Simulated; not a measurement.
# Hf2TiO6: a trial structure relaxed, part 3 of 4

Where does this trial cell of Hf2TiO6 go when cell and atoms are let free?

DFT PBE, scalar-relativistic, plane waves, PAW.

## Step 4: Relaxation on the finer mesh

The end of the coarse run is made exact in the group found at a tolerance of 0.06 Å and reduced to its primitive cell. The moments had died out, so spin is switched off.

Input file input.yaml:

```yaml
crystal:
  lattice:
    - [3.5647151034, 0.0, 0.0]
    - [-1.7823575517, 3.0871338368, 0.0]
    - [0.0, 0.0, 8.5913635521]
  atoms:
    - { symbol: Hf, position: [0.3333333333, 0.6666666667, 0.6755060818] }
    - { symbol: Hf, position: [0.6666666667, 0.3333333333, 0.3244939182] }
    - { symbol: Ti, position: [0.0, 0.0, 0.0] }
    - { symbol: O, position: [0.3333333333, 0.6666666667, 0.9274886146] }
    - { symbol: O, position: [0.6666666667, 0.3333333333, 0.5876785331] }
    - { symbol: O, position: [0.0, 0.0, 0.2375177893] }
    - { symbol: O, position: [0.0, 0.0, 0.7624822107] }
    - { symbol: O, position: [0.3333333333, 0.6666666667, 0.4123214669] }
    - { symbol: O, position: [0.6666666667, 0.3333333333, 0.0725113854] }
basis:
  ecutwfc: 420
kpoints:
  mp_grid: { grid: [12, 12, 4] }
hamiltonian:
  xc: pbe
scf:
  occupations: { method: gaussian, width: 0.02 }
output:
  forces: true
  stress: true
  eigenvalues: true
relax:
  adjacent_minimum: "off"
  f_tol: 0.01
  max_steps: 80
  cell: { stress_tol: 0.05 }
```

Launch:

```sh
dft run input.yaml --threads 1 --pin off --max-ram 2560MiB --backend cpu --events-out ev --progress --plain --runs-dir out
```

The program printed:

```text
Warning: RAYON_NUM_THREADS=1 ignored (pool sized by the plan → 1); use --threads N
Engine: dft, aarch64-unknown-linux-gnu
Pseudopotentials: kind: paw
Pseudopotential: Hf, paw, valence charge 26, recommended cutoff 420 eV (normal), Hf.paw
Pseudopotential: Ti, paw, valence charge 12, recommended cutoff 420 eV (normal), Ti.paw
Pseudopotential: O, paw, valence charge 6, recommended cutoff 420 eV (normal), O.paw
Functional definition: PBE
  parameter kappa = 0.804
  parameter beta = 0.06672455060314922
  exchange = pbe_x(kappa = kappa, mu = beta*pi^2/3)
  correlation = pbe_c(beta = beta)
Crystal: 9 atoms, lattice volume = 94.546 Å³
Basis set: ecut = 420 eV, 1835 PW (Γ), exchange–correlation on 48×48×120 points (8 copies of the dense FFT grid, shifted against one another)
Bands: 60, of which v1, the nominal top of the filled ones, is band 50 counted from 1 (49 counted from 0)
Symmetry: 12 space group operations
Space group: P-3m1 (ITA 164), of the structure as read, at distance tolerance 4.6e-5 Å
k-points: 69 of 576
Non-local potential: Hf, projectors of the file, l = 0: 3, l = 1: 2, l = 2: 2, l = 3: 3
Non-local potential: Ti, projectors of the file, l = 0: 3, l = 1: 2, l = 2: 3, l = 3: 1
Non-local potential: O, projectors of the file, l = 0: 2, l = 1: 2, l = 2: 1
PAW form: soft (Blöchl's): semilocal exchange-correlation on the pseudo side does not see the compensation charge
PAW one-centre angular grid: Hf, 590 points (default); XC on 64 Gauss nodes
PAW one-centre angular grid: Ti, 590 points (default); XC on 64 Gauss nodes
PAW one-centre angular grid: O, 110 points (default); XC on 64 Gauss nodes
Initial density: superposition of atomic densities (neutral atoms: chi_scale 0, normalization atom), corrected by the library's trained network
Initial wavefunctions: pseudopotential atomic-orbital guess
Functional: x = pbe(κ = 0.804, μ = 0.2195149727645171), c = pbe(β = 0.06672455060314922)
SCF iter   1: F=—  HF=-37360.501228 eV  |F-HF|=—  |Δ(HF+E_count)|=         —  Δρ=3.14e-3  dr2=1.08e-2  ethr=1.77e-3  ⟨swp⟩=5.4  Hψ=13142  notcnv=0
preconditioner: auto → Resta (q_TF=auto, 2.754 Å⁻¹)  ε∞=5.8  [insulator: Δε(μ)=1.860 eV  Ē_g=16.838 eV  σ=0.020 eV  W_gap=1.00  n_scr=36 (ndim 8)  ℏωp=37.0 eV  f_vac=0.052  D(μ)=0.00/eV (n_scr^D=0)  ε∞_Penn≈5.8]
SCF iter   2: F=—  HF=-37360.501033 eV  |F-HF|=—  |Δ(HF+E_count)|=   1.95e-4  Δρ=1.70e-3  dr2=1.92e-3  ethr=1.08e-5  ⟨swp⟩=2.0  Hψ=8002  notcnv=0  defer=69
SCF iter   3: F=—  HF=-37360.501579 eV  |F-HF|=—  |Δ(HF+E_count)|=   5.46e-4  Δρ=8.25e-4  dr2=6.87e-4  ethr=1.92e-6  ⟨swp⟩=2.0  Hψ=5667  notcnv=0  defer=69
SCF iter   4: F=—  HF=-37360.501846 eV  |F-HF|=—  |Δ(HF+E_count)|=   2.67e-4  Δρ=5.32e-4  dr2=3.09e-4  ethr=6.87e-7  ⟨swp⟩=2.0  Hψ=7787  notcnv=0  defer=69
SCF iter   5: F=—  HF=-37360.501822 eV  |F-HF|=—  |Δ(HF+E_count)|=   2.41e-5  Δρ=1.58e-4  dr2=2.51e-5  ethr=3.09e-7  ⟨swp⟩=2.1  Hψ=5282  notcnv=0  defer=69
SCF iter   6: F=—  HF=-37360.501841 eV  |F-HF|=—  |Δ(HF+E_count)|=   1.89e-5  Δρ=5.83e-5  dr2=4.40e-6  ethr=2.51e-8  ⟨swp⟩=2.0  Hψ=7301  notcnv=0  defer=69
SCF iter   7: F=—  HF=-37360.501843 eV  |F-HF|=—  |Δ(HF+E_count)|=   2.59e-6  Δρ=2.54e-5  dr2=8.68e-7  ethr=4.40e-9  ⟨swp⟩=2.0  Hψ=6370  notcnv=0  defer=69
SCF iter   8: F=—  HF=-37360.501844 eV  |F-HF|=—  |Δ(HF+E_count)|=   8.47e-7  Δρ=1.17e-5  dr2=1.14e-7  ethr=8.68e-10  ⟨swp⟩=2.0  Hψ=7033  notcnv=0  defer=69
SCF iter   9: F=-37360.501844 eV  HF=-37360.501844 eV  |F-HF|=3.51e-9  |Δ(HF+E_count)|=   2.63e-8  Δρ=6.13e-6  dr2=2.50e-8  ethr=1.00e-10  ⟨swp⟩=9.6  Hψ=15984  notcnv=0
SCF 1 converged in 9 iterations: F = -37360.501844 eV  dr2 = 2.50e-8
relax step   1: F+E_penalty+E_count = -37360.50184421 eV  Δ(F+E_penalty+E_count) = +0.000e0 eV  max|allowed force component| = 2.677e-2 eV/Å  Δτ_max = 0.0000 Å  P = +0.107 GPa  Ω = 94.546 Å³  (9 SCF iters, dr2 threshold 1.00e-7 eV, accepted)
Crystal: 9 atoms, lattice volume = 94.581 Å³
Initial density: handed on by an earlier stage of this run
Initial wavefunctions: those handed on with the density
iter 1 solved again at ethr=8.91e-9 eV; its pass at ethr=3.10e-3 eV (dr2=8.91e-6 eV) is discarded
SCF iter   1: F=—  HF=-37360.501707 eV  |F-HF|=—  |Δ(HF+E_count)|=         —  Δρ=1.09e-4  dr2=7.99e-6  ethr=8.91e-9  ⟨swp⟩=2.8  Hψ=16108  notcnv=0
preconditioner: auto → Resta (q_TF=auto, 2.754 Å⁻¹)  ε∞=5.8  [insulator: Δε(μ)=1.840 eV  Ē_g=16.825 eV  σ=0.020 eV  W_gap=1.00  n_scr=36 (ndim 8)  ℏωp=37.0 eV  f_vac=0.054  D(μ)=0.00/eV (n_scr^D=0)  ε∞_Penn≈5.8]
SCF iter   2: F=—  HF=-37360.501705 eV  |F-HF|=—  |Δ(HF+E_count)|=   2.07e-6  Δρ=5.93e-5  dr2=2.55e-6  ethr=7.99e-9  ⟨swp⟩=2.0  Hψ=7383  notcnv=0
SCF iter   3: F=—  HF=-37360.501705 eV  |F-HF|=—  |Δ(HF+E_count)|=   8.44e-8  Δρ=3.37e-5  dr2=7.59e-7  ethr=2.55e-9  ⟨swp⟩=2.0  Hψ=6977  notcnv=0
SCF iter   4: F=—  HF=-37360.501705 eV  |F-HF|=—  |Δ(HF+E_count)|=   7.36e-8  Δρ=1.61e-5  dr2=1.97e-7  ethr=7.59e-10  ⟨swp⟩=2.4  Hψ=6525  notcnv=0
SCF iter   5: F=-37360.501705 eV  HF=-37360.501705 eV  |F-HF|=9.56e-9  |Δ(HF+E_count)|=   1.52e-8  Δρ=4.36e-6  dr2=1.76e-8  ethr=4.48e-11  ⟨swp⟩=5.7  Hψ=18306  notcnv=0
SCF 2 converged in 5 iterations: F = -37360.501705 eV  dr2 = 1.76e-8
relax step   2: F+E_penalty+E_count = -37360.50170501 eV  Δ(F+E_penalty+E_count) = +1.392e-4 eV  max|allowed force component| = 3.998e-3 eV/Å  Δτ_max = 0.0014 Å  P = +0.015 GPa  Ω = 94.581 Å³  energy of the carried Pulay correction = -1.892e-4 eV  (5 SCF iters, dr2 threshold 4.48e-8 eV, accepted)
Initial wavefunctions: pseudopotential atomic-orbital guess (no wavefunctions were taken with the density)
iter 1 solved again at ethr=2.67e-8 eV; its pass at ethr=3.10e-3 eV (dr2=2.67e-5 eV) is discarded
SCF iter   1: F=—  HF=-37360.501849 eV  |F-HF|=—  |Δ(HF+E_count)|=         —  Δρ=1.28e-5  dr2=6.10e-8  ethr=2.67e-8  ⟨swp⟩=4.0  Hψ=25386  notcnv=0
preconditioner: auto → Resta (q_TF=auto, 2.754 Å⁻¹)  ε∞=5.8  [insulator: Δε(μ)=1.841 eV  Ē_g=16.826 eV  σ=0.020 eV  W_gap=1.00  n_scr=36 (ndim 8)  ℏωp=37.0 eV  f_vac=0.054  D(μ)=0.00/eV (n_scr^D=0)  ε∞_Penn≈5.8]
SCF iter   2: F=—  HF=-37360.501847 eV  |F-HF|=—  |Δ(HF+E_count)|=   1.46e-6  Δρ=5.85e-6  dr2=2.68e-8  ethr=6.10e-11  ⟨swp⟩=3.0  Hψ=10648  notcnv=0
SCF iter   3: F=—  HF=-37360.501847 eV  |F-HF|=—  |Δ(HF+E_count)|=   1.28e-9  Δρ=3.20e-6  dr2=6.92e-9  ethr=2.68e-11  ⟨swp⟩=2.2  Hψ=5549  notcnv=0
SCF iter   4: F=—  HF=-37360.501847 eV  |F-HF|=—  |Δ(HF+E_count)|=   4.63e-9  Δρ=1.74e-6  dr2=3.08e-9  ethr=6.92e-12  ⟨swp⟩=2.0  Hψ=5297  notcnv=0
SCF iter   5: F=—  HF=-37360.501847 eV  |F-HF|=—  |Δ(HF+E_count)|=   2.01e-9  Δρ=1.62e-6  dr2=2.27e-9  ethr=3.08e-12  ⟨swp⟩=2.0  Hψ=6766  notcnv=0
SCF iter   6: F=—  HF=-37360.501847 eV  |F-HF|=—  |Δ(HF+E_count)|=  2.18e-10  Δρ=6.34e-7  dr2=1.33e-10  ethr=2.27e-12  ⟨swp⟩=2.0  Hψ=5449  notcnv=0
SCF iter   7: F=-37360.501847 eV  HF=-37360.501847 eV  |F-HF|=2.18e-11  |Δ(HF+E_count)|=  1.89e-10  Δρ=2.02e-7  dr2=2.15e-11  ethr=1.00e-12  ⟨swp⟩=4.2  Hψ=14698  notcnv=0
SCF 3 converged in 7 iterations: F = -37360.501847 eV  dr2 = 2.15e-11
relax step   3: F+E_penalty+E_count = -37360.50184746 eV  Δ(F+E_penalty+E_count) = -1.425e-4 eV  max|allowed force component| = 3.988e-3 eV/Å  Δτ_max = 0.0000 Å  P = +0.018 GPa  Ω = 94.581 Å³  stress off target by 2.13e-2 GPa  SCF on the basis re-selected at this cell (its energy is not comparable with the rows above)  (7 SCF iters)
basis re-selected at this cell: Δ(F+E_penalty+E_count) = -1.425e-4 eV, ΔP = +0.003 GPa vs the last step (what re-selecting the basis moved, of the pressure what is left beyond the Pulay correction that the steps carried, after the strain that the cell walked since its last selection, with what the two solves' SCF thresholds leave and, on support functions, any second-order correction that the steps lacked; it is no measure of the basis error at this ecutwfc). This SCF's stress stands 2.13e-2 GPa from its target on what of the cell is left free (relax.cell.stress_tol is 5.00e-2 GPa) and its largest allowed force component is 3.99e-3 eV/Å (relax.f_tol is 1.00e-2 eV/Å): within both
SCF converged after 7 iterations
Free energy (F): -37360.501847 eV
Harris-Foulkes:  -37360.501847 eV  (|F-HF|=2.18e-11)
Internal energy: -37360.501847 eV  (E = F + TS)
E sigma→0 (E₀):  -37360.501847 eV
Fermi energy:    15.507392 eV
--- Per-component energies (eV) ---
  E_band       = -96.355594
  E_kinetic    = 2164.583961
  E_local      = -13676.269461  (includes V_loc(G=0)·N_el)
  E_nonlocal   = -2195.965779
  E_hartree    = 6179.721698
  E_xc         = -1141.967706
  E_vxc        = -1221.857554  (∫ρ·V_xc dr)
  E_paw        = -15845.550255  (= ΣΔE_a)
  E_vpaw       = 2473.694850  (= ΣTr[D̂ρ^β])
  E_aug_tail   = 0.014829  (compensation charges beyond the density's cutoff)
  E_ewald      = -12845.069135
  E_smearing   = -0.000000  (= −TS)
  E_closure    = 0.000000  (closes the sum)
  Σ components = -37360.501847   (vs F -37360.501847, Δ=0.00e0)
--- Forces (eV/Å), atoms counted from 1 ---
  atom   1  Hf     0.00000000     0.00000000    -0.00398808
  atom   2  Hf    -0.00000000    -0.00000000     0.00398808
  atom   3  Ti     0.00000000     0.00000000     0.00000000
  atom   4  O      0.00000000     0.00000000    -0.00258594
  atom   5  O      0.00000000    -0.00000000    -0.00396861
  atom   6  O      0.00000000    -0.00000000     0.00171016
  atom   7  O      0.00000000     0.00000000    -0.00171016
  atom   8  O      0.00000000     0.00000000     0.00396861
  atom   9  O     -0.00000000    -0.00000000     0.00258594
  max |Σ_I F_I| component: 3.76e-18 eV/Å
--- Stress (GPa, compression-positive) ---
        0.021291       0.000000      -0.000000
        0.000000       0.021291      -0.000000
       -0.000000      -0.000000       0.012854
  P = ⅓ Tr σ = 0.0185 GPa (0.185 kbar)
--- Band table (eV; the first three rows and the last of 69) ---
  k-point 0: bands = ["-46.7255", "-46.7201", "-42.8726", "-19.1435", "-18.9580", "-18.9580", "-15.5679", "-15.3757", "-15.3090", "-15.3090", "-15.2894", "-15.2894", "-4.4337", "-3.6134", "-3.2031", "-2.2568", "-2.0000", "-1.1913", "3.3859", "3.3859", "3.3903", "3.3903", "3.3936", "3.4073", "3.4298", "3.4298", "3.4400", "3.4400", "3.4435", "3.4439", "3.4894", "3.5961", "9.0084", "9.0084", "9.0702", "9.6244", "9.6244", "10.0937", "10.0937", "10.8776", "11.1124", "11.9195", "12.0798", "12.5279", "12.5279", "12.7787", "12.7787", "13.8076", "13.9188", "13.9188", "16.4279", "16.4279", "18.3551", "18.3551", "18.5327", "18.9826", "18.9826", "19.6690", "19.6690", "20.5649"]
  k-point 1: bands = ["-46.7255", "-46.7201", "-42.8726", "-19.1435", "-18.9580", "-18.9580", "-15.5643", "-15.3795", "-15.3089", "-15.3089", "-15.2894", "-15.2894", "-4.3488", "-3.7975", "-3.1269", "-2.2712", "-1.9238", "-1.2303", "3.3858", "3.3858", "3.3904", "3.3904", "3.3909", "3.4113", "3.4301", "3.4301", "3.4397", "3.4397", "3.4435", "3.4439", "3.4941", "3.5873", "9.0683", "9.0683", "9.2508", "9.5023", "9.5023", "10.1462", "10.1462", "10.3828", "11.4310", "11.6387", "12.4867", "12.4867", "12.5068", "12.9331", "12.9331", "13.5956", "13.7859", "13.7859", "16.4638", "16.4638", "18.4143", "18.4143", "18.5624", "18.8642", "18.8642", "19.7264", "19.7264", "20.7924"]
  k-point 2: bands = ["-46.7255", "-46.7201", "-42.8726", "-19.1435", "-18.9580", "-18.9580", "-15.5606", "-15.3834", "-15.3089", "-15.3089", "-15.2895", "-15.2895", "-4.1639", "-4.0522", "-3.0815", "-2.2751", "-1.8505", "-1.2758", "3.3857", "3.3857", "3.3889", "3.3905", "3.3905", "3.4145", "3.4304", "3.4304", "3.4393", "3.4393", "3.4435", "3.4439", "3.4998", "3.5776", "9.1784", "9.1784", "9.3431", "9.3431", "9.6388", "9.8543", "10.1852", "10.1852", "11.5051", "11.5745", "12.4659", "12.4659", "13.0689", "13.1008", "13.1159", "13.1159", "13.6046", "13.6046", "16.4962", "16.4962", "18.5443", "18.5443", "18.5934", "18.6840", "18.6840", "19.7759", "19.7759", "21.0913"]
  k-point 68: bands = ["-46.7114", "-46.7114", "-42.8642", "-19.1252", "-19.0356", "-19.0356", "-15.5682", "-15.5682", "-15.5645", "-15.5330", "-15.3811", "-15.3811", "-2.8841", "-2.6633", "-2.5840", "-2.5840", "-2.2468", "-2.2468", "3.4001", "3.4001", "3.4056", "3.4056", "3.4167", "3.4167", "3.4167", "3.4186", "3.4270", "3.4270", "3.4276", "3.4338", "3.4382", "3.4382", "9.3035", "9.3035", "9.3506", "9.4739", "9.4739", "9.5976", "10.9953", "11.2746", "11.2746", "11.7726", "12.0309", "12.0309", "12.8838", "13.2840", "13.2840", "13.5551", "13.5551", "14.1379", "16.7918", "16.7918", "17.9014", "17.9014", "18.5897", "18.9864", "19.3082", "19.3082", "19.8205", "21.6610"]
--- Relaxed structure (2 steps of the walk, 2 accepted, 1 SCFs on fresh bases) ---
  F+E_penalty+E_count = -37360.50184746 eV   max|allowed force component| = 3.988e-3 eV/Å   (the final SCF, on the basis selected at the relaxed cell)
  cell:  # Å, volume = 94.5809 Å³
    - [3.5656797836413427, -3.4300311152472546e-34, -1.3270964988701782e-20]
    - [-1.7828398918206714, 3.0879692743940033, 6.6354824943505425e-21]
    - [-3.198451533934767e-20, 0.0, 8.58990283713963]
  atoms:
    - { symbol: Hf, position: [0.33333333333333337, 0.6666666666666667, 0.675514534676624] }
    - { symbol: Hf, position: [0.6666666666666665, 0.33333333333333337, 0.324485465323376] }
    - { symbol: Ti, position: [3.6184051606993016e-36, -2.518172643107089e-36, 1.402186129400833e-21] }
    - { symbol: O, position: [0.33333333333333337, 0.6666666666666667, 0.9275170720461108] }
    - { symbol: O, position: [0.6666666666666665, 0.33333333333333337, 0.5877435041300374] }
    - { symbol: O, position: [-1.454582825739914e-20, -7.716980680489467e-36, 0.23768087362094611] }
    - { symbol: O, position: [1.4545828257399126e-20, 1.1778549459694448e-35, 0.7623191263790537] }
    - { symbol: O, position: [0.33333333333333337, 0.6666666666666667, 0.41225649586996244] }
    - { symbol: O, position: [0.6666666666666665, 0.33333333333333337, 0.07248292795388905] }
```

Wall time 2.5 min (1 thread of Arm Neoverse N1, shared host); peak memory 0.58 GiB.

Relaxation path:

| step | E - E(step 1) (eV/cell) | largest force component (eV/Å) | pressure (GPa) | volume (Å³) |
| --- | --- | --- | --- | --- |
| 1 | 0.0000 | 0.0268 | 0.11 | 94.55 |
| 2 | 0.0001 | 0.0040 | 0.02 | 94.58 |
| 3 | 0.0000 | 0.0040 | 0.02 | 94.58 |

Step 1 is the start. Step 3 repeats the geometry before it on a plane-wave basis chosen anew for that cell, so its energy need not be comparable with the rows above.

|  | before | after | change |
| --- | --- | --- | --- |
| a (Å) | 3.565 | 3.566 | 0.0 % |
| b (Å) | 3.565 | 3.566 | 0.0 % |
| c (Å) | 8.591 | 8.590 | 0.0 % |
| volume (Å³/atom) | 10.51 | 10.51 | 0.0 % |
| shortest distance (Å) | 2.041 | 2.042 | +0.1 % |
| space group (0.01 Å) | P-3m1 | P-3m1 | same |

Forces and stress were held to the start's 12 operations: a distortion of lower symmetry was not tested.

[end of part 3 of 4]
